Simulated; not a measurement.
B2FH3, SMILES BBF: the interaction energy of a dimer with the counterpoise correction, run with the Python package of the program (0.2.0).

Script `dimer.py`:
```python
"""Interaction energy of two B2FH3 molecules, with the counterpoise correction."""

import dft as az

BASIS = "def2-SVPD"
METHOD = "mp2"

FIRST = [
    ("B", (-0.4138, 0.1561, -0.6803)),
    ("B", (0.4126, -0.2529, 0.6365)),
    ("F", (0.6582, 0.7107, 1.6677)),
    ("H", (-0.6124, -0.5732, -1.5492)),
    ("H", (-0.8627, 1.3002, -0.8049)),
    ("H", (0.8182, -1.3408, 0.7303)),
]
SECOND = [
    ("B", (2.4031, -2.5884, 2.0627)),
    ("B", (1.6446, -3.732, 1.2254)),
    ("F", (2.332, -4.9301, 0.8457)),
    ("H", (1.9035, -1.5961, 2.3663)),
    ("H", (3.5802, -2.7422, 2.4044)),
    ("H", (0.5326, -3.5629, 0.9226)),
]

def energy(atoms, ghosts=()):
    molecule = az.Crystal.molecule()
    for symbol, xyz in atoms:
        molecule = molecule.atom(symbol, xyz)
    calc = (
        molecule.calculation()
        .basis(gaussian=BASIS)
        .correlation(METHOD)
    )
    deck = calc.input()
    if ghosts:
        deck = deck.set(az.key.basis.gaussian.ghost_atoms, [{"symbol": s, "position_ang": list(xyz)} for s, xyz in ghosts])
    return az.Session.from_dict(deck).plan().execute().report["free_energy_ev"]

# monomers in their own basis and in the basis of the dimer
both = energy(FIRST + SECOND)
alone = energy(FIRST) + energy(SECOND)
ghosted = energy(FIRST, SECOND) + energy(SECOND, FIRST)
print(f"dimer {both:.6f} eV")
print(f"interaction, uncorrected   {(both - alone):8.3f} eV")
print(f"interaction, counterpoise  {(both - ghosted):8.3f} eV")
print(f"basis-set superposition    {(alone - ghosted):8.3f} eV")
```

How large is the interaction at this pose, and how much of it is basis-set superposition?

Uncorrected it is 0.126 eV, with the counterpoise correction 0.215 eV; the difference, 0.089 eV, is the superposition error. In this basis both values are repulsive.

The output:

```console
$ python dimer.py
dimer -8205.750867 eV
interaction, uncorrected      0.126 eV
interaction, counterpoise     0.215 eV
basis-set superposition       0.089 eV
```

Caveats:
- Total energies depend on the basis set; only differences at equal settings carry meaning.
- The dimer is a generated trial pose of unrelaxed monomers, not a minimum, so the figure is no binding energy, and the basis set is small.
- Wall time of the script: 16 s on 1 thread of Arm Neoverse V1, on a shared host, peak memory 0.46 GiB.
